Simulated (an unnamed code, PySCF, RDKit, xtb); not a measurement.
**C4H2Li: from the formula to a structure**

Task: start from the formula C4H2Li (odd number of electrons), draw up candidate structures, narrow them down in stages, and characterise the one that lies lowest at 298.15 K.

Plan: many cheap relaxations first (GFN2-xTB), then density-functional screening, relaxation at PBE-D3(BJ)/def2-SVP, vibrations and a final energy. The numbers are computed, not measured.

6 further runs of the same task are left out: 1 that didn't finish, 5 set aside as unsound or not needed.

### Step 1. Drawing up candidates

All bonding patterns within simple valence rules are listed by program: one Lewis structure each, at most two rings and one unusual centre or charged pair. O–O, O–halogen and N–halogen bonds and N–N–N chains are not drawn. That gives 66 candidates, of which 2 could not be built in three dimensions.

c019 [C]#C[C@@H]1[Li-][CH+]1; c026 [Li][C@]12[CH]C1=C2; c028 [Li-]1[CH2]c2[c][c+]21; c044 [Li][C](=[C])C=[CH]; c069 [Li][C]1=C2[CH][C@H]12; c071 [Li][C]1=[C][C@@H]1[CH]; c082 [Li-]1[C+]=C2C[C]12; c087 [Li][C]1=[C]C[C]1; c111 [Li][C@]12[C]=C1C2; c125 [Li-]1[C]2=C[CH][C+]12; c129 [Li]/[CH]=C/C#[C]; c133 [Li-]1[CH+]C2=[C][C@H]12; c134 [Li-]1[C]2=[C]C[C+]12; c154 [CH]=C1[C+]2[Li-][C@H]12; c222 [Li][C@@H]1[C]C=[C]1; c238 [Li][CH2][C]=C=[C]; c247 [Li][CH]=C1[C]=C1; c265 [Li]/[C]=C\C=[C]; c273 [Li][C@H]1C2=[C][C@@H]21; c290 [Li-]1[CH+][C@@H]2[C]=[C]12; c292 [Li][C@@H]1C2=[C][C@@H]21; c311 [Li-]1[C+]=C2[CH][C@H]12; c328 [Li][C@@H]1[CH]C1=[C]; c392 [Li]/[CH]=[C]\C=[C]; c395 [Li][C]CC#[C]; c398 [C]#[C][Li-][C+]=C; c417 [CH]=[C+][Li-][C]#C; c442 [Li]/[C]=C/C=[C]; c458 [Li][C](=[C])[C]=C; c460 [Li][C]C1[C]=C1; c481 [Li-]1[C+]2C=[C][C@H]12; c490 [Li][C]1=CC1=[CH]; c497 [CH]=C=[C]1[Li-][CH+]1; c507 [C]#C[C+]1[Li-][CH2]1; c509 [Li]/[C]=C\C#C; c531 [Li][C](=[CH])C#C; c542 [CH2]c1[c]2[c+]1[Li-]2; c549 [Li-]1[C+]=C[C]=[CH]1; c551 [Li][CH]=C=C=[CH]; c577 [Li][C](=C)C#[C]; and 24 more.

Candidates are built by distance geometry, with a force field where one applies, in up to four conformers (letters a to d). 10 starts with atoms placed at random are added, to find patterns that the rules miss.

### Step 2. Search with GFN2-xTB

All 85 starts are relaxed the same way. One of them, c683 (atoms placed at random), in full:

The input, start.xyz:

```xyz
7
c683
C      1.802380     0.101990     0.527130
C     -0.025040     1.443810     0.581070
C      1.637220     1.047630    -0.417090
C     -1.228020    -1.580030     0.124280
Li    -1.061010    -0.588190     1.713250
H     -0.777320    -1.714550    -0.938540
H     -1.457130     1.126600     1.176770
```

On the command line:

```
$ xtb start.xyz --gfn 2 --opt --uhf 1
```

The program printed, cut to the lines that bear on the results:

```text
* xtb version 6.7.1
[...]
          :  # basis functions                  22          :
[...]
          :  # electrons                        19          :
[...]
          :  Hamiltonian                  GFN2-xTB          :
[...]
          :  net charge                          0          :
          :  unpaired electrons                  1          :
[...]
   *** convergence criteria satisfied after 26 iterations ***
[...]
   *** GEOMETRY OPTIMIZATION CONVERGED AFTER 42 ITERATIONS ***
[...]
   *** convergence criteria satisfied after 3 iterations ***
[...]
         ::                     SUMMARY                     ::
         :::::::::::::::::::::::::::::::::::::::::::::::::::::
         :: total energy              -9.628224919169 Eh    ::
         :: gradient norm              0.000789401692 Eh/a0 ::
         :: HOMO-LUMO gap              2.158913802749 eV    ::
         ::.................................................::
         :: SCC energy                -9.835795553349 Eh    ::
         :: -> isotropic ES            0.025324705303 Eh    ::
         :: -> anisotropic ES          0.003492119979 Eh    ::
         :: -> anisotropic XC          0.008460569776 Eh    ::
         :: -> dispersion             -0.003264811555 Eh    ::
         :: repulsion energy           0.207570634180 Eh    ::
         :: add. restraining           0.000000000000 Eh    ::
         :: total charge              -0.000000000000 e     ::
         :::::::::::::::::::::::::::::::::::::::::::::::::::::
[...]
        10        1.0000           -0.2755940              -7.4993 (HOMO)
        11                         -0.1962554              -5.3404 (LUMO)
[...]
     #   Z          covCN         q      C6AA      α(0)
     1   6          2.713    -0.221    33.878     9.528
     2   6          2.655    -0.233    34.253     9.575
     3   6          3.668    -0.017    21.136     6.592
     4   6          2.913    -0.013    28.343     8.730
     5   3          2.275     0.418    35.880    18.117
     6   1          0.927     0.031     2.567     2.505
     7   1          0.926     0.035     2.512     2.478
[...]
     #   Z sym  total        # sym  WBO       # sym  WBO       # sym  WBO
 ---------------------------------------------------------------------------
     1   6      3.363 --     4      1.897     3      0.737     5      0.487
                             2      0.208
     2   6      3.753 --     3      2.127     7      0.941     5      0.353
                             1      0.208     4      0.116
     3   6      3.908 --     2      2.127     4      0.945     1      0.737
     4   6      3.951 --     1      1.897     6      0.946     3      0.945
                             2      0.116
     5   3      1.007 --     1      0.487     2      0.353
     6   1      0.999 --     4      0.946
     7   1      0.998 --     2      0.941
 ---------------------------------------------------------------------------
[...]
molecular dipole:
                 x           y           z       tot (Debye)
 q only:        0.414       0.071       1.062
   full:        0.272       0.285       1.006       2.747
molecular quadrupole (traceless):
[...]
          | TOTAL ENERGY               -9.628224919169 Eh   |
          | GRADIENT NORM               0.000789401692 Eh/α |
          | HOMO-LUMO GAP               2.158913802749 eV   |
           -------------------------------------------------
[...]
```

### Step 3. The minima found

85 of the 85 relaxations converged; 53 ended on a minimum already found. 32 distinct structures remain, the lowest 22 here:

```tsv
label	start	SMILES after	spin	energy (kcal/mol)	note
c577a	drawn and random	[Li][C]=C=C=C	doublet	0.0	bonds changed
c551a	drawn	[CH][C]1[Li][CH][C]1 ‡	doublet	4.3	bonds changed
c846	random and drawn	[CH][C]1[Li][C]1[CH] ‡	doublet	11.8	
c509a	drawn	[Li]/[C]=C\C#C	doublet	17.0	
c889a	drawn	[Li][C][CH][C][CH] ‡	doublet	17.8	bonds changed
c213	random and drawn	[Li][C]#CC=[CH]	doublet	19.1	
c602a	drawn	[Li][C]#CC=[CH]	doublet	20.7	bonds changed
c613a	drawn and random	[CH]1[Li]2[C]3[CH][C]123 ‡	doublet	21.6	bonds changed
c542a	drawn and random	[CH2][C]1[C]2[Li][C]12 ‡	doublet	26.7	
c292a	drawn	[Li]1[C]2[CH]3[C]1[CH]23 ‡	doublet	27.7	bonds changed
c328a	drawn and random	[C]1[Li]2[CH][CH][C]12 ‡	doublet	27.8	bonds changed
c737a	drawn and random	[Li]1[C]2[CH]3[CH][C]123 ‡	doublet	29.8	bonds changed
c490a	drawn	[Li][C]1=CC1=[CH]	doublet	30.6	
c851	random and drawn	[CH][C]12[Li][C]1[CH]2 ‡	doublet	31.0	
c818a	drawn	[Li][C]=C1C=C1	doublet	31.5	
c616a	drawn and random	[Li]1[C]2[C]3[CH2][C]123 ‡	doublet	31.6	bonds changed
c028a	drawn	[Li][C]1[C][C]1[CH2] ‡	doublet	32.7	bonds changed
c481a	drawn	[CH]1[C]23[Li]4[CH]2[C]143 ‡	doublet	34.6	bonds changed
c889b	drawn	[Li]1[CH][C]12[C][CH]2 ‡	doublet	36.5	bonds changed
c713a	drawn	[Li]1[C]2[CH][C]1[CH]2 ‡	doublet	36.6	bonds changed
c311a	drawn	[Li]1[C]2[C]3[CH][CH]123 ‡	doublet	40.3	bonds changed
c129a	drawn	[Li]/[CH]=C/C#[C]	doublet	40.6
```

‡ marks the bonded skeleton alone, with all bonds drawn single: no Lewis structure was assigned that passes a check against the bond lengths.

GFN2-xTB has no spin polarisation, so it can't rank spin states and is rough for open shells.

### Step 4. Single points on the low minima

A choice of the minima (the low ones first, few conformers of a pattern, up to a cap) and the lowest that fell apart get a single point at r2SCAN-D4/def2-SVP on the tight-binding geometry, and one at HF/STO-3G for comparison. The first, c577a:

The input, input.yaml:

```yaml
crystal:
  periodic: [false, false, false]
  atoms:
    - {symbol: C, position_ang: [-1.004319, -0.110308, -0.803091]}
    - {symbol: C, position_ang: [-0.099864, -0.859240, -0.246809]}
    - {symbol: C, position_ang: [-1.915324, 0.644690, -1.362815]}
    - {symbol: C, position_ang: [-2.785496, 1.366123, -1.896465]}
    - {symbol: Li, position_ang: [-4.064406, 2.430848, -2.684237]}
    - {symbol: H, position_ang: [0.578674, -1.476645, -0.825683]}
    - {symbol: H, position_ang: [0.030964, -0.912190, 0.828524]}
basis:
  gaussian:
    orbitals: def2-SVP
hamiltonian:
  xc: {name: r2SCAN}
  dispersion: d4
magnetization:
  spin_polarized: true
  initial_magnetization: 1
scf:
  lower_state_search: "off"
```

On the command line:

```
$ dft run input.yaml --threads 1 --pin off --max-ram 2610MiB --events-out events.jsonl --progress --plain --runs-dir runs
```

The program printed, cut to the lines that bear on the results:

```text
Warning: RAYON_NUM_THREADS=1 ignored (pool sized by the plan → 1); use --threads N
Functional definition: r2SCAN
  name "r2SCAN"
[...]
884 factors; their error is unknown
[...]
mean field -4375.32858296 eV, -160.7903597194 hartree, gradient 5.1e-6 eV, S^2 0.787381; 0 other end points of the search recorded, 0 dependent functions left out
reference -4375.32859865 eV, -160.7903602962 hartree; 15, 14 occupied and 60, 61 virtual orbitals, 884 factors
Total energy: -4375.35818455 eV, -160.7914475580 hartree
Checks for a lower state left out: stability, starts, cluster_reference, orbital_swaps, neighbouring_geometries, increment
```

It took 4.5 s on 1 thread of Arm Neoverse V1, shared host.

Relative energies in kcal/mol, each column from its lowest structure that stays in one piece:

```tsv
label	SMILES	spin	GFN2-xTB	HF/STO-3G	r2SCAN-D4/def2-SVP
c577a	[Li][C]=C=C=C	doublet	0.0	0.0	0.0
c551a	[CH][C]1[Li][CH][C]1 ‡	doublet	4.3	27.5	9.0
c509a	[Li]/[C]=C\C#C	doublet	17.0	19.8	21.0
c213	[Li][C]#CC=[CH]	doublet	19.1	18.2	21.7
c602a	[Li][C]#CC=[CH]	doublet	20.7	18.9	22.2
c889a	[Li][C][CH][C][CH] ‡	doublet	17.8	24.2	25.6
c542a	[CH2][C]1[C]2[Li][C]12 ‡	doublet	26.7	35.2	25.6
c613a	[CH]1[Li]2[C]3[CH][C]123 ‡	doublet	21.6	56.6	26.3
c846	[CH][C]1[Li][C]1[CH] ‡	doublet	11.8	32.2	26.8
c328a	[C]1[Li]2[CH][CH][C]12 ‡	doublet	27.8	49.6	37.0
c737a	[Li]1[C]2[CH]3[CH][C]123 ‡	doublet	29.8	44.5	39.9
c292a	[Li]1[C]2[CH]3[C]1[CH]23 ‡	doublet	27.7	85.8	58.7
```

‡ marks the bonded skeleton alone, with all bonds drawn single: no Lewis structure was assigned that passes a check against the bond lengths.

### Step 5. Relaxing the best candidates

3 candidates are relaxed at PBE-D3(BJ)/def2-SVP (chosen among the lowest in one piece). The first, c577a:

input.yaml: that of step 4 with these lines changed.

```diff
@@ -11,11 +11,5 @@
 basis:
-  gaussian:
-    orbitals: def2-SVP
-hamiltonian:
-  xc: {name: r2SCAN}
-  dispersion: d4
-magnetization:
-  spin_polarized: true
-  initial_magnetization: 1
-scf:
-  lower_state_search: "off"
+  gaussian: {orbitals: def2-SVP}
+magnetization: {spin_polarized: true, initial_magnetization: 1}
+hamiltonian: {xc: {name: PBE}, dispersion: d3bj}
+relax: {f_tol: 0.003}
```

On the command line:

```
$ dft run input.yaml --threads 1 --pin off --max-ram 2610MiB --events-out events.jsonl --progress --plain --runs-dir runs
```

The program printed, cut to the lines that bear on the results:

```text
Warning: RAYON_NUM_THREADS=1 ignored (pool sized by the plan → 1); use --threads N
[...]
Functional definition: PBE
  name "PBE"
[...]
884 factors; their error is unknown
[...]
mean field -4371.95123291 eV, -160.6662443945 hartree, gradient 1.3e-5 eV, S^2 0.762702; 1 other end points of the search recorded, 0 dependent functions left out
[...]
reference -4371.95127205 eV, -160.6662458329 hartree; 15, 14 occupied and 60, 61 virtual orbitals, 884 factors
relax step   1: F+E_penalty+E_count = -4372.07476135 eV  Δ(F+E_penalty+E_count) = +0.000e0 eV  max|allowed force component| = 1.472e0 eV/Å  Δτ_max = 0.0000 Å  (49 SCF iters, accepted)
[...]
relax step   4: F+E_penalty+E_count = -4372.17085628 eV  Δ(F+E_penalty+E_count) = -6.460e-5 eV  max|allowed force component| = 8.651e-3 eV/Å  Δτ_max = 0.0024 Å  (31 SCF iters, accepted)
[...]
mean field -4372.04905490 eV, -160.6698392863 hartree, gradient 3.7e-5 eV, S^2 0.765108; 2 other end points of the search recorded, 0 dependent functions left out
[...]
reference -4372.04909438 eV, -160.6698407373 hartree; 15, 14 occupied and 60, 61 virtual orbitals, 884 factors
Total energy: -4372.17089694 eV, -160.6743168987 hartree
Atom 0 at    -0.998946    -0.113845    -0.799833 Å, force     0.000606    -0.000493     0.000933 eV/Å
Atom 1 at    -0.077036    -0.878491    -0.233046 Å, force     0.000136    -0.000155    -0.000647 eV/Å
Atom 2 at    -1.918926     0.649191    -1.365096 Å, force     0.000560    -0.000524     0.000595 eV/Å
Atom 3 at    -2.810941     1.388990    -1.913129 Å, force    -0.000960     0.000846    -0.000832 eV/Å
Atom 4 at    -4.120630     2.475201    -2.717885 Å, force    -0.000015     0.000012     0.000011 eV/Å
Atom 5 at     0.614150    -1.508222    -0.828063 Å, force    -0.000070     0.000094     0.000291 eV/Å
Atom 6 at     0.052557    -0.929547     0.866475 Å, force    -0.000257     0.000219    -0.000351 eV/Å
Dipole moment:    -0.970872     0.805203    -0.596530 e Å
```

It took 24 s on 1 thread of Arm Neoverse V1, shared host.

Energy change by step (eV): 0.0000, -0.0923, -0.0960, -0.0961, -0.0961.

After the run. Bond lengths: C1–C2 1.325 Å, C1–C3 1.322 Å, C3–C4 1.282 Å, C4–Li5 1.882 Å, C2–H6 1.108 Å, C2–H7 1.108 Å. Angles: C2–C1–C3 180.0°, C1–C3–C4 180.0°, C3–C4–Li5 180.0°, C1–C2–H6 122.1°, C1–C2–H7 122.2°, H6–C2–H7 115.7°.

### Step 6. After refinement

```tsv
label	spin	r2SCAN-D4/def2-SVP (kcal/mol)	PBE-D3(BJ)/def2-SVP, relaxed (kcal/mol)	time	note
c577a	doublet	0.0	0.0	24 s	
c551a	doublet	9.0	1.3	39 s	rearranged to [CH]1[C]2[C]3[CH][Li]123 ‡
c509a	doublet	21.0	20.9	37 s
```

‡ marks the bonded skeleton alone, with all bonds drawn single: no Lewis structure was assigned that passes a check against the bond lengths.

c577a: Bond lengths: C1–C2 1.325 Å, C1–C3 1.322 Å, C3–C4 1.282 Å, C4–Li5 1.882 Å, C2–H6 1.108 Å, C2–H7 1.108 Å. Angles: C2–C1–C3 180.0°, C1–C3–C4 180.0°, C3–C4–Li5 180.0°, C1–C2–H6 122.1°, C1–C2–H7 122.2°, H6–C2–H7 115.7°.

c551a: Bond lengths: C1–C2 1.284 Å, C2–C3 1.347 Å, C3–C4 1.284 Å, C2–Li5 2.032 Å, C3–Li5 2.032 Å, C1–H6 1.096 Å, C4–H7 1.096 Å. Angles: C1–C2–C3 153.0°, C1–C2–Li5 82.4°, C3–C2–Li5 70.6°, C2–C3–C4 153.0°, C2–C3–Li5 70.6°, C4–C3–Li5 82.4°, C2–Li5–C3 38.7°, C2–C1–H6 140.7°, C3–C4–H7 140.7°.

c509a: Bond lengths: C1–C2 1.348 Å, C2–C3 1.430 Å, C3–C4 1.229 Å, C1–Li5 1.873 Å, C2–H6 1.118 Å, C4–H7 1.080 Å. Angles: C1–C2–C3 124.6°, C2–C1–Li5 176.8°, C2–C3–C4 179.6°, C1–C2–H6 120.4°, C3–C2–H6 115.0°, C3–C4–H7 179.6°.

### Step 7. Harmonic analysis of the finalists

The lowest few in one piece go on as finalists. Harmonic vibrations at PBE-D3(BJ)/def2-SVP test each finalist and give the zero-point energy and the thermal terms. The first, c577a:

The input, input.yaml:

```yaml
basis:
  gaussian:
    orbitals: def2-SVP
crystal:
  periodic: [false, false, false]
  atoms:
    - {symbol: C, position_ang: [-0.998946, -0.113845, -0.799833]}
    - {symbol: C, position_ang: [-0.077036, -0.878491, -0.233046]}
    - {symbol: C, position_ang: [-1.918926, 0.649191, -1.365096]}
    - {symbol: C, position_ang: [-2.810941, 1.388990, -1.913129]}
    - {symbol: Li, position_ang: [-4.120630, 2.475201, -2.717885]}
    - {symbol: H, position_ang: [0.614150, -1.508222, -0.828063]}
    - {symbol: H, position_ang: [0.052557, -0.929547, 0.866475]}
hamiltonian:
  xc: pbe
  dispersion: d3bj
phonons: {}
magnetization:
  spin_polarized: true
  initial_magnetization: 1
scf:
  lower_state_search: "off"
```

On the command line:

```
$ dft run input.yaml --threads 1 --pin off --max-ram 2610MiB --events-out events.jsonl --progress --plain --runs-dir runs
```

The program printed, cut to the lines that bear on the results:

```text
Warning: RAYON_NUM_THREADS=1 ignored (pool sized by the plan → 1); use --threads N
[... 2 set-up lines as earlier in the session ...]
[...]
884 factors; their error is unknown
[...]
mean field -4372.04905490 eV, -160.6698392863 hartree, gradient 5.7e-6 eV, S^2 0.765108; 0 other end points of the search recorded, 0 dependent functions left out
[...]
reference -4372.04909439 eV, -160.6698407374 hartree; 15, 14 occupied and 60, 61 virtual orbitals, 884 factors
[...]
884 factors; their error is unknown
mean field -4372.04888818 eV, -160.6698331596 hartree, gradient 2.8e-6 eV, S^2 0.765053; 0 other end points of the search recorded, 0 dependent functions left out
[...]
reference -4372.04892766 eV, -160.6698346105 hartree; 15, 14 occupied and 60, 61 virtual orbitals, 884 factors
[...]
884 factors; their error is unknown
[...]
Total energy: -4372.17089694 eV, -160.6743168987 hartree
Atom 0 at    -0.998946    -0.113845    -0.799833 Å, force     0.000674    -0.000547     0.000974 eV/Å
Atom 1 at    -0.077036    -0.878491    -0.233046 Å, force     0.000080    -0.000110    -0.000687 eV/Å
Atom 2 at    -1.918926     0.649191    -1.365096 Å, force     0.000552    -0.000520     0.000592 eV/Å
Atom 3 at    -2.810941     1.388990    -1.913129 Å, force    -0.000972     0.000858    -0.000841 eV/Å
Atom 4 at    -4.120630     2.475201    -2.717885 Å, force    -0.000014     0.000011     0.000012 eV/Å
Atom 5 at     0.614150    -1.508222    -0.828063 Å, force    -0.000064     0.000089     0.000290 eV/Å
Atom 6 at     0.052557    -0.929547     0.866475 Å, force    -0.000255     0.000219    -0.000340 eV/Å
Dipole moment:    -0.970872     0.805203    -0.596530 e Å
Vibrations: 97.43 108.72 167.47 278.20 423.86 566.07 588.33 784.88 927.82 968.28 1356.02 1736.25 1979.57 2993.80 3058.52 cm⁻¹, zero-point energy 0.994058 eV
Checks for a lower state left out: stability, starts, cluster_reference, orbital_swaps, neighbouring_geometries, increment
```

Run time: 77 s. Hardware: 1 thread of Arm Neoverse V1, shared host.

### Step 8. Thermal terms of the finalists

At 298.15 K and 1 atm, ideal gas, rigid rotor and harmonic oscillator:

```tsv
label	SMILES	spin	point group	lowest mode (cm⁻¹)	zero-point (kcal/mol)	G − E (kcal/mol)
c577a	[Li][C]=C=C=C	doublet	C2v	97	22.9	5.3
c551a	[CH]1[C]2[C]3[CH][Li]123 ‡	doublet	C2v	138	22.8	5.5
c509a	[Li]/[C]=C\C#C	doublet	Cs	96	23.2	5.0
```

‡ marks the bonded skeleton alone, with all bonds drawn single: no Lewis structure was assigned that passes a check against the bond lengths.

### Step 9. The final energy

Single points at CCSD(T)/def2-SVP + MP2/def2-TZVPP - MP2/def2-SVP on the refined geometries decide the order.

c577a, CCSD(T)/def2-SVP:

input.yaml: that of step 7 with these lines changed.

```diff
@@ -1,4 +1 @@
-basis:
-  gaussian:
-    orbitals: def2-SVP
 crystal:
@@ -13,10 +10,6 @@
     - {symbol: H, position_ang: [0.052557, -0.929547, 0.866475]}
-hamiltonian:
-  xc: pbe
-  dispersion: d3bj
-phonons: {}
-magnetization:
-  spin_polarized: true
-  initial_magnetization: 1
-scf:
-  lower_state_search: "off"
+basis:
+  gaussian: {orbitals: def2-SVP}
+magnetization: {spin_polarized: true, initial_magnetization: 1}
+correlation: {method: ccsd_t, frozen_orbitals: {H: 0, C: 1, Li: 0}}
+scf: {omitted_lower_state_checks: [cluster_reference]}
```

On the command line:

```
$ dft run input.yaml --threads 1 --pin off --max-ram 2610MiB --events-out events.jsonl --progress --plain --runs-dir runs
```

The program printed, cut to the lines that bear on the results:

```text
Warning: RAYON_NUM_THREADS=1 ignored (pool sized by the plan → 1); use --threads N
Functional definition: HF
  name "HF"
[...]
817 factors; integrals over basis functions are off by at most 1.0e-3 eV
[...]
mean field -4349.78706480 eV, -159.8517262399 hartree, gradient 2.7e-6 eV, S^2 1.512570; 2 other end points of the search recorded, 0 dependent functions left out
4 core orbitals not correlated: weight in the atoms' cores, before any rotation towards them, 1.000 or more for the frozen orbitals, at most 0.000 for the correlated occupied ones
reference -4349.78706480 eV, -159.8517262399 hartree; 11, 10 occupied and 60, 61 virtual orbitals, 817 factors
second order -11.92462647 eV of doubles, -0.00000000 eV of singles
cycle   1  -12.52963538 eV  change   -6.1e-1 eV  update   1.3e-1
[...]
cycle  14  -13.62210195 eV  change   -9.4e-6 eV  update   1.3e-5
perturbative correction -0.65777081 eV, -0.0241726315 hartree
Total energy: -4364.06693756 eV, -160.3765018846 hartree
Checks for a lower state left out: cluster_reference
```

It took 15 s on 1 thread of Arm Neoverse V1, shared host.

### Step 10. c577a at MP2/def2-TZVPP

The input, input.yaml:

```yaml
basis:
  gaussian:
    orbitals: def2-TZVPP
crystal:
  periodic: [false, false, false]
  atoms:
    - symbol: C
      position_ang: [-0.998946, -0.113845, -0.799833]
    - symbol: C
      position_ang: [-0.077036, -0.878491, -0.233046]
    - symbol: C
      position_ang: [-1.918926, 0.649191, -1.365096]
    - symbol: C
      position_ang: [-2.810941, 1.388990, -1.913129]
    - symbol: Li
      position_ang: [-4.120630, 2.475201, -2.717885]
    - symbol: H
      position_ang: [0.614150, -1.508222, -0.828063]
    - symbol: H
      position_ang: [0.052557, -0.929547, 0.866475]
magnetization:
  spin_polarized: true
  initial_magnetization: 1
correlation:
  method: mp2
  frozen_orbitals: {H: 0, C: 1, Li: 0}
```

On the command line:

```
$ dft run input.yaml --threads 1 --pin off --max-ram 2610MiB --events-out events.jsonl --progress --plain --runs-dir runs
```

The program printed, cut to the lines that bear on the results:

```text
Warning: RAYON_NUM_THREADS=1 ignored (pool sized by the plan → 1); use --threads N
[... 2 set-up lines as earlier in the session ...]
[...]
1082 factors; integrals over basis functions are off by at most 9.2e-4 eV
[...]
mean field -4354.54571603 eV, -160.0266034468 hartree, gradient 2.2e-6 eV, S^2 1.493026; 2 other end points of the search recorded, 0 dependent functions left out
4 core orbitals not correlated: weight in the atoms' cores, before any rotation towards them, 1.000 or more for the frozen orbitals, at most 0.000 for the correlated occupied ones
reference -4354.54571603 eV, -160.0266034468 hartree; 11, 10 occupied and 156, 157 virtual orbitals, 1082 factors
second order -15.57548436 eV of doubles, -0.00000000 eV of singles
Total energy: -4370.12120039 eV, -160.5989919398 hartree
```

It took 9.3 s on 1 thread of Arm Neoverse V1, shared host.

[end of part 1 of 2]
